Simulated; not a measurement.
# MoSe: energy against volume, part 2 of 2

Aim, for MoSe: follow the energy without spin against volume.

DFT r2SCAN+U, scalar-relativistic, plane waves, PAW. Earlier steps stand in the parts before.

## Step 7: V/V0 = 1.04, start: no spin polarisation

File input.yaml:

```yaml
crystal:
  lattice:
    - [0.0, 2.894058344, 2.894058344]
    - [2.894058344, 0.0, 2.894058344]
    - [2.894058344, 2.894058344, 0.0]
  atoms:
    - { symbol: Mo, position: [0.0, 0.0, 0.0] }
    - { symbol: Se, position: [0.5, 0.5, 0.5] }
basis:
  ecutwfc: 500
kpoints:
  mp_grid: { grid: [12, 12, 12] }
hamiltonian:
  xc: r2scan
  hubbard: { sites: [{ species: Mo, l: d, u_eff: 4.38 }] }
scf:
  occupations: { method: gaussian, width: 0.1 }
output:
  forces: true
  stress: true
  eigenvalues: true
```

Launch:

```console
$ dft run input.yaml --threads 1 --pin off --max-ram 2560MiB --backend cpu --events-out ev --progress --plain --runs-dir out
```

Standard output (excerpt; [...] marks lines left out):

```text
Warning: RAYON_NUM_THREADS=1 ignored (pool sized by the plan → 1); use --threads N
Mo: projections on atomic orbitals take those of the free atom [Ar 3d10] 4s2 4p6 4d5 5s1, of charge +0.00 (hamiltonian.pseudopotentials.projection_atoms); the dataset's partial waves leave at most 6.0e-6 of an orbital's norm unspanned inside its sphere
Se: projections on atomic orbitals take those of the free atom [Ar] 3d10 4s2 4p4, of charge +0.00 (hamiltonian.pseudopotentials.projection_atoms); the dataset's partial waves leave at most 2.3e-6 of an orbital's norm unspanned inside its sphere
[...]
Pseudopotentials: kind: paw
Pseudopotential: Mo, paw, valence charge 14, recommended cutoff 500 eV (meta_gga), Mo.paw
Pseudopotential: Se, paw, valence charge 16, recommended cutoff 500 eV (meta_gga), Se.paw
Functional definition: r2SCAN
[...]
Crystal: 2 atoms, lattice volume = 48.479 Å³
[...]
SCF iter  10: F=-10438.971518 eV  HF=-10438.971518 eV  |F-HF|=4.82e-9  |Δ(HF+E_count)|=   1.92e-7  Δρ=2.88e-6  dr2=7.72e-9  dr2_τ=2.89e-10  ethr=2.36e-10  ⟨swp⟩=4.6  Hψ=4679  notcnv=0
[...]
SCF converged after 10 iterations
Free energy (F): -10438.971518 eV
[...]
E sigma→0 (E₀):  -10438.950881 eV
Entropy (-TS):   -0.041274 eV (-20.637 meV/atom)
Fermi energy:    10.068239 eV
[...]
--- Forces (eV/Å), atoms counted from 1 ---
  atom   1  Mo    -0.00000000     0.00000000    -0.00000000
  atom   2  Se     0.00000000    -0.00000000    -0.00000000
[...]
--- Stress (GPa, compression-positive) ---
      -15.690900      -0.000000      -0.000000
        0.000000     -15.690900      -0.000000
        0.000000      -0.000000     -15.690900
  P = ⅓ Tr σ = -15.6909 GPa (-156.909 kbar)
--- Band table (eV; the first three rows and the last of 72) ---
  k-point 0: bands = ["-52.3962", "-38.2191", "-38.2191", "-38.2113", "-38.2113", "-38.2113", "-25.7256", "-25.7256", "-25.7256", "-3.6850", "8.7131", "8.7131", "8.7131", "8.8560", "8.8560", "8.8560", "11.6856", "11.6856", "12.3345"]
[...]
Occupation matrices written to <dir>
```

Run time: 9.2 s. Hardware: 1 thread of Oxide Virtual Turin-like (Zen 5), shared host; peak memory 0.57 GiB.

This run gives -5219.4754 eV/atom at zero smearing, pressure -15.69 GPa and no gap on the mesh. The log warns that the count of filled bands differs between k-points.

## Step 8: V/V0 = 1.1, start: no spin polarisation

input.yaml, as its differences from that of step 7:

```diff
@@ -2,5 +2,5 @@
   lattice:
-    - [0.0, 2.894058344, 2.894058344]
-    - [2.894058344, 0.0, 2.894058344]
-    - [2.894058344, 2.894058344, 0.0]
+    - [0.0, 2.9486760624, 2.9486760624]
+    - [2.9486760624, 0.0, 2.9486760624]
+    - [2.9486760624, 2.9486760624, 0.0]
   atoms:
```

Launch:

```console
$ dft run input.yaml --threads 1 --pin off --max-ram 2560MiB --backend cpu --events-out ev --progress --plain --runs-dir out
```

Standard output (excerpt; [...] marks lines left out):

```text
Warning: RAYON_NUM_THREADS=1 ignored (pool sized by the plan → 1); use --threads N
Mo: projections on atomic orbitals take those of the free atom [Ar 3d10] 4s2 4p6 4d5 5s1, of charge +0.00 (hamiltonian.pseudopotentials.projection_atoms); the dataset's partial waves leave at most 6.0e-6 of an orbital's norm unspanned inside its sphere
Se: projections on atomic orbitals take those of the free atom [Ar] 3d10 4s2 4p4, of charge +0.00 (hamiltonian.pseudopotentials.projection_atoms); the dataset's partial waves leave at most 2.3e-6 of an orbital's norm unspanned inside its sphere
[...]
Pseudopotentials: kind: paw
Pseudopotential: Mo, paw, valence charge 14, recommended cutoff 500 eV (meta_gga), Mo.paw
Pseudopotential: Se, paw, valence charge 16, recommended cutoff 500 eV (meta_gga), Se.paw
Functional definition: r2SCAN
[...]
Crystal: 2 atoms, lattice volume = 51.276 Å³
[...]
SCF iter   9: F=-10438.688550 eV  HF=-10438.688550 eV  |F-HF|=9.22e-8  |Δ(HF+E_count)|=   2.33e-7  Δρ=1.15e-5  dr2=4.54e-8  dr2_τ=3.46e-9  ethr=3.33e-10  ⟨swp⟩=3.5  Hψ=5944  notcnv=0
[...]
SCF converged after 9 iterations
Free energy (F): -10438.688550 eV
[...]
E sigma→0 (E₀):  -10438.665505 eV
Entropy (-TS):   -0.046090 eV (-23.045 meV/atom)
Fermi energy:    9.159760 eV
[...]
--- Forces (eV/Å), atoms counted from 1 ---
  atom   1  Mo    -0.00000000     0.00000000     0.00000000
  atom   2  Se     0.00000000    -0.00000000    -0.00000000
[...]
--- Stress (GPa, compression-positive) ---
      -16.624221       0.000000       0.000000
       -0.000000     -16.624221      -0.000000
        0.000000      -0.000000     -16.624221
  P = ⅓ Tr σ = -16.6242 GPa (-166.242 kbar)
--- Band table (eV; the first three rows and the last of 72) ---
  k-point 0: bands = ["-53.2729", "-38.9616", "-38.9616", "-38.9549", "-38.9549", "-38.9549", "-26.5975", "-26.5975", "-26.5975", "-4.2513", "7.9404", "7.9404", "7.9404", "8.0736", "8.0736", "8.0736", "10.9914", "10.9914", "11.2137"]
[...]
Occupation matrices written to <dir>
```

Wall time 7.2 s (1 thread of Oxide Virtual Turin-like (Zen 5), shared host); peak memory 0.63 GiB.

This run gives -5219.3328 eV/atom at zero smearing, pressure -16.62 GPa and no gap on the mesh. The log warns that the count of filled bands differs between k-points.

## Step 9: V/V0 = 1.18, start: no spin polarisation

input.yaml, as its differences from that of step 8:

```diff
@@ -2,5 +2,5 @@
   lattice:
-    - [0.0, 2.9486760624, 2.9486760624]
-    - [2.9486760624, 0.0, 2.9486760624]
-    - [2.9486760624, 2.9486760624, 0.0]
+    - [0.0, 3.0184929896, 3.0184929896]
+    - [3.0184929896, 0.0, 3.0184929896]
+    - [3.0184929896, 3.0184929896, 0.0]
   atoms:
```

Launch:

```console
$ dft run input.yaml --threads 1 --pin off --max-ram 2560MiB --backend cpu --events-out ev --progress --plain --runs-dir out
```

Standard output (excerpt; [...] marks lines left out):

```text
Warning: RAYON_NUM_THREADS=1 ignored (pool sized by the plan → 1); use --threads N
Mo: projections on atomic orbitals take those of the free atom [Ar 3d10] 4s2 4p6 4d5 5s1, of charge +0.00 (hamiltonian.pseudopotentials.projection_atoms); the dataset's partial waves leave at most 6.0e-6 of an orbital's norm unspanned inside its sphere
Se: projections on atomic orbitals take those of the free atom [Ar] 3d10 4s2 4p4, of charge +0.00 (hamiltonian.pseudopotentials.projection_atoms); the dataset's partial waves leave at most 2.3e-6 of an orbital's norm unspanned inside its sphere
[...]
Pseudopotentials: kind: paw
Pseudopotential: Mo, paw, valence charge 14, recommended cutoff 500 eV (meta_gga), Mo.paw
Pseudopotential: Se, paw, valence charge 16, recommended cutoff 500 eV (meta_gga), Se.paw
Functional definition: r2SCAN
[...]
Crystal: 2 atoms, lattice volume = 55.005 Å³
[...]
k-points: 72 of 1728
[...]
SCF iter   1: F=—  HF=-10437.075471 eV  |F-HF|=—  |Δ(HF+E_count)|=         —  Δρ=3.50e-2  dr2=8.86e-1  dr2_τ=5.98e-2  ethr=2.95e-3  ⟨swp⟩=1.0  Hψ=15152  notcnv=0
[...]
SCF iter  10: F=-10438.294668 eV  HF=-10438.294668 eV  |F-HF|=9.99e-10  |Δ(HF+E_count)|=   5.54e-7  Δρ=6.63e-6  dr2=2.79e-8  dr2_τ=1.17e-9  ethr=3.33e-10  ⟨swp⟩=9.2  Hψ=7462  notcnv=0
[...]
SCF converged after 10 iterations
Free energy (F): -10438.294668 eV
[...]
E sigma→0 (E₀):  -10438.268671 eV
Entropy (-TS):   -0.051994 eV (-25.997 meV/atom)
Fermi energy:    8.086078 eV
[...]
--- Forces (eV/Å), atoms counted from 1 ---
  atom   1  Mo    -0.00000000     0.00000000     0.00000000
  atom   2  Se     0.00000000    -0.00000000    -0.00000000
[...]
--- Stress (GPa, compression-positive) ---
      -17.099162      -0.000000      -0.000000
       -0.000000     -17.099162       0.000000
        0.000000      -0.000000     -17.099162
  P = ⅓ Tr σ = -17.0992 GPa (-170.992 kbar)
--- Band table (eV; the first three rows and the last of 72) ---
[... band rows left out ...]
[...]
Occupation matrices written to <dir>
```

Run time: 8.2 s. Hardware: 1 thread of Oxide Virtual Turin-like (Zen 5), shared host; peak memory 0.65 GiB.

Result: -5219.1343 eV/atom at zero smearing, pressure -17.10 GPa and no gap on the mesh. The log warns that the count of filled bands differs between k-points.

## Step 10: Summary: the volume

The cell is scaled evenly at fixed fractional positions; V0 is the volume of the base cell. Start: no spin polarisation.

```csv
V/V0,energy above the lowest (meV/atom),pressure (GPa)
0.80,0.00,-0.2
0.86,34.3,-6.9
0.92,116,-11.3
0.96,189,-13.2
1.00,271,-14.7
1.04,361,-15.7
1.10,503,-16.6
1.18,702,-17.1
```

## Step 11: Results

This closing draws on all 2 parts.

| quantity | value |
| --- | --- |
| lowest point, start “no spin polarisation” | V/V0 = 0.80 |

For the start “no spin polarisation” the lowest point lies at V/V0 = 0.80, at the edge of the range, so the minimum is not bracketed. The base cell is magnetic, so this curve without spin is not the ground state's.
